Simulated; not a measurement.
# BFH2: interaction energy of a dimer with the counterpoise correction

How strongly do two molecules of BFH2 bind, and how much of that is basis error? Wanted for BFH2: the interaction energy of a dimer with the counterpoise correction. SMILES: BF.

Computed with an electronic-structure code through its Python package. Level of theory: B3LYP/def2-SVP.

**1. Starting point**

Bond lengths: B1–F2 1.386 Å, B1–H3 1.222 Å, B1–H4 1.233 Å. Angles: F2–B1–H3 124.3°, F2–B1–H4 117.9°, H3–B1–H4 117.6°.

No structure file is read: the coordinates are typed or built in the script.

**2. Script**

Contents of run_dimer.py:

```python
'''Interaction energy of two BFH2 molecules, with the counterpoise correction.'''

import dft as az

BASIS = 'def2-SVP'
FUNCTIONAL = 'B3LYP'

FIRST = [
    ('B', (-0.0276, -0.0243, -0.0215)),
    ('F', (1.1342, -0.2784, 0.6899)),
    ('H', (-1.0873, -0.6068, 0.1581)),
    ('H', (-0.0193, 0.9095, -0.8265)),
]
SECOND = [
    ('B', (3.4717, 0.7029, -1.2502)),
    ('F', (2.1147, 0.9745, -1.3228)),
    ('H', (4.3312, 1.3145, -1.868)),
    ('H', (3.8475, -0.151, -0.4441)),
]

def energy(atoms, ghosts=()):
    molecule = az.Crystal.molecule()
    for symbol, xyz in atoms:
        molecule = molecule.atom(symbol, xyz)
    calc = (
        molecule.calculation()
        .basis(gaussian=BASIS)  # atom-centred Gaussian functions
        .functional(FUNCTIONAL)  # level of theory
    )
    deck = calc.input()
    if ghosts:
        deck = deck.set(az.key.basis.gaussian.ghost_atoms, [{'symbol': s, 'position_ang': list(xyz)} for s, xyz in ghosts])
    return az.Session.from_dict(deck).plan().execute().report['free_energy_ev']

# ghost atoms carry the functions of the partner
both = energy(FIRST + SECOND)
alone = energy(FIRST) + energy(SECOND)
ghosted = energy(FIRST, SECOND) + energy(SECOND, FIRST)
print(f'dimer {both:.6f} eV')
print(f'interaction, uncorrected   {23.060548 * (both - alone):8.3f} kcal/mol')
print(f'interaction, counterpoise  {23.060548 * (both - ghosted):8.3f} kcal/mol')
print(f'basis-set superposition    {23.060548 * (alone - ghosted):8.3f} kcal/mol')
```

**3. Running it**

Run with:

```
python run_dimer.py
```

What it wrote:

```text
dimer -6847.710010 eV
interaction, uncorrected      2.904 kcal/mol
interaction, counterpoise     5.150 kcal/mol
basis-set superposition       2.246 kcal/mol
```

Run time: 5.3 s. Hardware: 1 thread of Arm Neoverse V1, shared host; peak memory 0.19 GiB.

Lines on the test bed's own set-up are left out of the output.

**4. Run by run**

The 5 runs, in the order started:

| run | system | ghost atoms | energy (eV) | SCF cycles | CPU time (s) |
| --- | --- | --- | --- | --- | --- |
| 1 | B2F2H4 | not set | -6847.7100 | 15 | 1.6 |
| 2 | BFH2 | not set | -3423.9180 | 12 | 0.37 |
| 3 | BFH2 | not set | -3423.9179 | 12 | 0.37 |
| 4 | BFH2 | a list of 4 | -3423.9509 | 12 | 1.2 |
| 5 | BFH2 | a list of 4 | -3423.9825 | 12 | 1.2 |

Totals carry meaning only in balanced differences at one level of theory.

**5. Results**

| quantity | value |
| --- | --- |
| interaction energy, uncorrected | 2.904 kcal/mol |
| interaction energy, counterpoise | 5.150 kcal/mol |
| runs compared | 5 |

What this shows: The pair is unbound at this geometry and level. Uncorrected it is 2.904 kcal/mol, with the counterpoise correction 5.150 kcal/mol; the difference, 2.25 kcal/mol, is the superposition error. The pose is repulsive. Notes:
- The dimer is a generated trial pose of unrelaxed monomers, not a minimum, so the figure is no binding energy, and the basis set is small.
- b3lyp holds the VWN-RPA fit, as in Gaussian; the form of ORCA and Turbomole is b3lyp5.
- This level lacks the dispersion part of the attraction (electrostatics and induction are there), which can decide the sign where the interaction is weak.
